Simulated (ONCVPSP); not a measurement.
# How the scale of all radii shapes an ONCV potential for Fr, part 2 of 3

Aim: generate and test one potential in full, then change the scale of all radii and see what happens to hardness, ghosts and transferability.

ONCVPSP 4.0.1.1 (patched build); first potential PBE, scalar-relativistic. Step numbers count through all parts.

**6. Now with scale of all radii = 0.84**

Fr.dat reads:

```
# ATOM AND REFERENCE CONFIGURATION
# atsym  z   nc   nv     iexc    psfile
  Fr 87.00   13    3        4      upf
#
#   n    l    f
    1    0    2.00
    2    0    2.00
    2    1    6.00
    3    0    2.00
    3    1    6.00
    3    2   10.00
    4    0    2.00
    4    1    6.00
    4    2   10.00
    4    3   14.00
    5    0    2.00
    5    1    6.00
    5    2   10.00
    6    0    2.00
    6    1    6.00
    7    1    1.00
#
# PSEUDOPOTENTIAL AND OPTIMIZATION
# lmax
    2
#
#   l,   rc,      ep,       ncon, nbas, qcut
    0    1.60    0.00    4    7    2.60
    1    3.12    0.00    4    8    3.60
    2    3.00    0.38    4    8    3.10
#
# LOCAL POTENTIAL
# lloc, lpopt,  rc(5),   dvloc0
    4    5    1.30   -1.00
#
# VANDERBILT-KLEINMAN-BYLANDER PROJECTORs
# l, nproj, debl
    0    2    4.00
    1    3    2.10
    2    2    3.70
#
# MODEL CORE CHARGE
# icmod, fcfact, rcfact
    1    0.65    0.00
#
# LOG DERIVATIVE ANALYSIS
# epsh1, epsh2, depsh
   -3.00    5.00    0.02
#
# OUTPUT GRID
# rlmax, drl
    6.00    0.01
#
# TEST CONFIGURATIONS
# ncnf
    4
# nvcnf
#   n    l    f
    4
    6    0    2.00
    6    1    6.00
    7    1    0.00
    7    0    1.00
#
    3
    6    0    2.00
    6    1    6.00
    7    1    0.00
#
    4
    6    0    2.00
    6    1    6.00
    7    1    0.00
    7    0    0.50
#
    5
    6    0    2.00
    6    1    6.00
    7    1    0.00
    6    2    0.50
    7    0    0.50
#
```

Started as:

```
$ oncvpsp.x < Fr.dat > Fr.out
```

The output, Fr.out (without the consistency checks and plot data):

```text
ONCVPSP  (Optimized Norm-Conservinng Vanderbilt PSeudopotential)
scalar-relativistic version 4.0.1.1, modified

[... all-electron levels as in step 2 ...]

Begin loop to  construct optimized pseudo wave functions
and semi-local pseudopoentials for all angular momenta

   Wellstate for l =  0  n =  8
     eigenvalue =   2.8997
     asymptotic potential =   3.3997
     half-point radius =  3.0514

Calculating optimized projector #   1

 for l=   0

    Fraction of norm inside rc  0.409006
    Optimizing pswf for qcut=   2.59 a_B^-1,  ecut=   3.35 Ha
    Residual kinetic energy error=  1.34D-01 Ha

    Energy error per electron        Cutoff
         Ha          eV             Ha
         0.01000     0.27211       17.73
         0.00100     0.02721       39.95
         0.00010     0.00272       47.35
         0.00001     0.00027       53.54

Calculating optimized projector #   2

 for l=   0

    Fraction of norm inside rc  0.081042
    Optimizing pswf for qcut=   2.59 a_B^-1,  ecut=   3.35 Ha
    Residual kinetic energy error=  2.90D-01 Ha

    Energy error per electron        Cutoff
         Ha          eV             Ha
         0.01000     0.27211       25.70
         0.00100     0.02721       61.91
         0.00010     0.00272       72.90
         0.00001     0.00027      100.83

   Wellstate for l =  1  n =  9
     eigenvalue =   2.0532
     asymptotic potential =   2.5532
     half-point radius =  5.4290

Calculating optimized projector #   1

 for l=   1

    Fraction of norm inside rc  0.872774
    Optimizing pswf for qcut=   3.60 a_B^-1,  ecut=   6.47 Ha
    Residual kinetic energy error=  7.80D-06 Ha

    Energy error per electron        Cutoff
         Ha          eV             Ha
         0.01000     0.27211        2.25
         0.00100     0.02721        3.06
         0.00010     0.00272        4.17
         0.00001     0.00027        6.44

Calculating optimized projector #   2

 for l=   1

    Fraction of norm inside rc  0.022578
    Optimizing pswf for qcut=   3.60 a_B^-1,  ecut=   6.47 Ha
    Residual kinetic energy error=  5.98D-06 Ha

    Energy error per electron        Cutoff
         Ha          eV             Ha
         0.01000     0.27211        1.26
         0.00100     0.02721        2.18
         0.00010     0.00272        2.96
         0.00001     0.00027        5.78

Calculating optimized projector #   3

 for l=   1

    Fraction of norm inside rc  0.190976
    Optimizing pswf for qcut=   3.60 a_B^-1,  ecut=   6.47 Ha
    Residual kinetic energy error=  1.12D-03 Ha

    Energy error per electron        Cutoff
         Ha          eV             Ha
         0.01000     0.27211        4.54
         0.00100     0.02721        6.75
         0.00010     0.00272       15.53
         0.00001     0.00027       30.53

WARNING wellstate: moderately localized bound state found for n= 6 l=  2
WARNING scattering state with energy  0.05000000
WARNING will be used for the first projector

   Wellstate for l =  2  n =  6
     eigenvalue =   0.0500
     asymptotic potential =   0.5500
     half-point radius =  5.0353

   Wellstate for l =  2  n = 10
     eigenvalue =   3.7500
     asymptotic potential =   4.2500
     half-point radius =  5.4850

Calculating optimized projector #   1

 for l=   2

    Fraction of norm inside rc  0.456256
    Optimizing pswf for qcut=   3.10 a_B^-1,  ecut=   4.79 Ha
    Residual kinetic energy error=  4.08D-05 Ha

    Energy error per electron        Cutoff
         Ha          eV             Ha
         0.01000     0.27211        2.05
         0.00100     0.02721        3.02
         0.00010     0.00272        4.07
         0.00001     0.00027       15.69

Calculating optimized projector #   2

 for l=   2

    Fraction of norm inside rc  0.147083
    Optimizing pswf for qcut=   3.10 a_B^-1,  ecut=   4.79 Ha
    Residual kinetic energy error=  1.04D-01 Ha

    Energy error per electron        Cutoff
         Ha          eV             Ha
         0.01000     0.27211        6.24
         0.00100     0.02721       10.11
         0.00010     0.00272       30.48
         0.00001     0.00027       35.51

Construct Vanderbilt / Kleinmman-Bylander projectors

B matrix Hermiticity error, ll=   0
   1   2   -5.2703E-04

  Orthonormal projector coefficients  1.6904E+01  3.0972E+00

B matrix Hermiticity error, ll=   1
   1   2    1.1919E-05
   1   3    1.6252E-04
   2   3   -3.4531E-05

  Orthonormal projector coefficients  9.1789E+00  1.3946E+00  2.3022E-01

B matrix Hermiticity error, ll=   2
   1   2   -1.0709E-04

  Orthonormal projector coefficients  5.8812E+00  5.8561E-01

Model core correction analysis
  based on d2Exc/dn_idn_j

d2excae - all-electron derivatives

   -2.244387D-02   -1.726812D-02   -5.518975D-04
   -1.728419D-02   -1.857173D-02   -4.162302D-04
   -5.549304D-04   -4.253208D-04   -1.543331D-05

d2excps - pseudofunction derivatives with no core correction

   -3.340173D-02   -2.273913D-02   -7.997487D-04
   -2.275925D-02   -2.030629D-02   -5.186518D-04
   -8.033081D-04   -5.290661D-04   -2.091697D-05

rms 2nd derivative error    4.510927E-03

Polynomial model core charge

d2excps - pseudofunction derivatives with core correction

   -2.292861D-02   -1.728864D-02   -5.311151D-04
   -1.730484D-02   -1.733290D-02   -3.687654D-04
   -5.341470D-04   -3.778451D-04   -1.331467D-05

rms 2nd derivative error    4.442118E-04

Pseudoatom total energy  -19.547014

Diagnostic tests using Vanderbilt-Kleinman-Bylander pseudopotentials
  1 or more projectors used as specified by nproj input data

   l    rcore       rmatch      e in        delta e   norm test  slope test

   0   1.6025749   1.6512326  -1.1002549  -0.0000063   1.0001443   1.0002186
   0   1.6025749   1.6512326   2.8997451   0.0000060   1.0005175   1.0005175

   1   3.1317867   3.2268746  -0.5012918  -0.0000002   1.0000601   1.0000625
   1   3.1317867   3.2268746  -0.0467683   0.0000002   1.0000133   1.0000121
   1   3.1317867   3.2268746   2.0532317   0.0000044   1.0001739   1.0001739

   2   3.0033526   3.0945408   0.0500000   0.0000009   1.0000171   1.0000171
   2   3.0033526   3.0945408   3.7500000   0.0000082   1.0000001   1.0000001

 Testing for bound ghosts
   n   l    E NL Schr. Eq   E Basis Diag.   E Cutoff

       0                       -2.631769     72.70  WARNING - GHOST(-)
   1   0       -1.100261       -1.099247     72.70

   2   1       -0.501292       -0.501287     40.41
   3   1       -0.046768       -0.001079     40.41

   3   2       -0.037239       -0.019605     38.07

 Testing for highly-localized positive-energy ghosts
       l    <radius>/rc     E Basis Diag.   E Cutoff

       1        0.191322        0.881258     40.41  WARNING - GHOST(+)

       2        0.312438        3.259358     38.07  WARNING - GHOST(+)

Test configuration 0

   n   l     f        eae           eps        diff
   1   0  2.0000-3727.18342859
   2   0  2.0000 -681.87724762
   2   1  6.0000 -576.11591103
   3   0  2.0000 -168.24000207
   3   1  6.0000 -138.44777689
   3   2 10.0000 -110.44056201
   4   0  2.0000  -40.74639883
   4   1  6.0000  -31.00003314
   4   2 10.0000  -20.46430839
   4   3 14.0000   -9.02803675
   5   0  2.0000   -8.20525668
   5   1  6.0000   -5.32986885
   5   2 10.0000   -2.17209042
   6   0  2.0000   -1.10025490   -1.10026125   -6.35D-06
   6   1  6.0000   -0.50129179   -0.50129198   -1.94D-07
   7   1  1.0000   -0.04676825   -0.04676806    1.89D-07

    Total energies and differences
      AE_ref= -2.42585406D+04  AE_tst= -2.42585406D+04  dif=  0.00D+00
      PS_ref= -1.95470139D+01  PS_tst= -1.95470139D+01  dif=  3.55D-15
      PSP excitation error= -3.55D-15

Test configuration 1

   n   l     f        eae           eps        diff
   1   0  2.0000-3727.12866020
   2   0  2.0000 -681.82246251
   2   1  6.0000 -576.06114820
   3   0  2.0000 -168.18515106
   3   1  6.0000 -138.39292918
   3   2 10.0000 -110.38571366
   4   0  2.0000  -40.69153879
   4   1  6.0000  -30.94518012
   4   2 10.0000  -20.40946043
   4   3 14.0000   -8.97318746
   5   0  2.0000   -8.15046751
   5   1  6.0000   -5.27514736
   5   2 10.0000   -2.11750101
   6   0  2.0000   -1.04572810   -1.04589115   -1.63D-04
   6   1  6.0000   -0.44863360   -0.44877126   -1.38D-04
   7   0  1.0000   -0.07972738   -0.07972700    3.85D-07

    Total energies and differences
      AE_ref= -2.42585406D+04  AE_tst= -2.42585996D+04  dif= -5.90D-02
      PS_ref= -1.95470139D+01  PS_tst= -1.96060539D+01  dif= -5.90D-02
      PSP excitation error= -3.53D-06

Test configuration 2

   n   l     f        eae           eps        diff
   1   0  2.0000-3727.32409134
   2   0  2.0000 -682.01783622
   2   1  6.0000 -576.25650501
   3   0  2.0000 -168.38054762
   3   1  6.0000 -138.58832229
   3   2 10.0000 -110.58110836
   4   0  2.0000  -40.88690573
   4   1  6.0000  -31.14053488
   4   2 10.0000  -20.60480503
   4   3 14.0000   -9.16852902
   5   0  2.0000   -8.34564629
   5   1  6.0000   -5.47022407
   5   2 10.0000   -2.31235274
   6   0  2.0000   -1.23991364   -1.23995481   -4.12D-05
   6   1  6.0000   -0.63997185   -0.64000730   -3.54D-05

    Total energies and differences
      AE_ref= -2.42585406D+04  AE_tst= -2.42584513D+04  dif=  8.92D-02
      PS_ref= -1.95470139D+01  PS_tst= -1.94577513D+01  dif=  8.93D-02
      PSP excitation error= -1.68D-05

Test configuration 3

   n   l     f        eae           eps        diff
   1   0  2.0000-3727.22023978
   2   0  2.0000 -681.91402233
   2   1  6.0000 -576.15270152
   3   0  2.0000 -168.27672063
   3   1  6.0000 -138.48449747
   3   2 10.0000 -110.47728251
   4   0  2.0000  -40.78309841
   4   1  6.0000  -31.03673531
   4   2 10.0000  -20.50101194
   4   3 14.0000   -9.06473795
   5   0  2.0000   -8.24195977
   5   1  6.0000   -5.36660207
   5   2 10.0000   -2.20887286
   6   0  2.0000   -1.13689705   -1.13701310   -1.16D-04
   6   1  6.0000   -0.53878084   -0.53888029   -9.95D-05
   7   0  0.5000   -0.14720391   -0.14720670   -2.79D-06

    Total energies and differences
      AE_ref= -2.42585406D+04  AE_tst= -2.42585432D+04  dif= -2.68D-03
      PS_ref= -1.95470139D+01  PS_tst= -1.95496844D+01  dif= -2.67D-03
      PSP excitation error= -8.30D-06

Test configuration 4

   n   l     f        eae           eps        diff
   1   0  2.0000-3727.14208518
   2   0  2.0000 -681.83562120
   2   1  6.0000 -576.07430907
   3   0  2.0000 -168.19831808
   3   1  6.0000 -138.40609631
   3   2 10.0000 -110.39886541
   4   0  2.0000  -40.70470315
   4   1  6.0000  -30.95833802
   4   2 10.0000  -20.42260811
   4   3 14.0000   -8.98633338
   5   0  2.0000   -8.16353412
   5   1  6.0000   -5.28817170
   5   2 10.0000   -2.13035459
   6   0  2.0000   -1.05810717   -1.05841887   -3.12D-04
   6   1  6.0000   -0.46096272   -0.46117859   -2.16D-04
   6   2  0.5000   -0.01609077   -0.01609203   -1.26D-06
   7   0  0.5000   -0.08700436   -0.08701743   -1.31D-05

    Total energies and differences
      AE_ref= -2.42585406D+04  AE_tst= -2.42585641D+04  dif= -2.35D-02
      PS_ref= -1.95470139D+01  PS_tst= -1.95704982D+01  dif= -2.35D-02
      PSP excitation error= -4.57D-05
```

It took 8.7 s on 1 thread of Neoverse-N1, shared host.

The projector energies used in the d channel were 0.050, 3.750 Ha; the program set a typed value aside.

Energies count from the reference configuration 6s2 6p6 7p1; the error is all-electron less pseudo.

| valence configuration | charge | ΔE all-electron (eV) | error AE − PS (meV) |
| --- | --- | --- | --- |
| 6s2 6p6 7s1 7p0 | 0 | -1.607 | -0.1 |
| 6s2 6p6 7p0 | +1 | 2.429 | -0.5 |
| 6s2 6p6 7s0.5 7p0 | +0.5 | -0.073 | -0.2 |
| 6s2 6p6 6d0.5 7s0.5 7p0 | 0 | -0.640 | -1.2 |

Against the first potential, the loose cutoff goes from 32 Ha to 40 Ha, the largest error in the tests that it solved is -1.2 meV (6s2 6p6 6d0.5 7s0.5 7p0) and a bound ghost appears (s).

(Continued in part 3 of 3.)
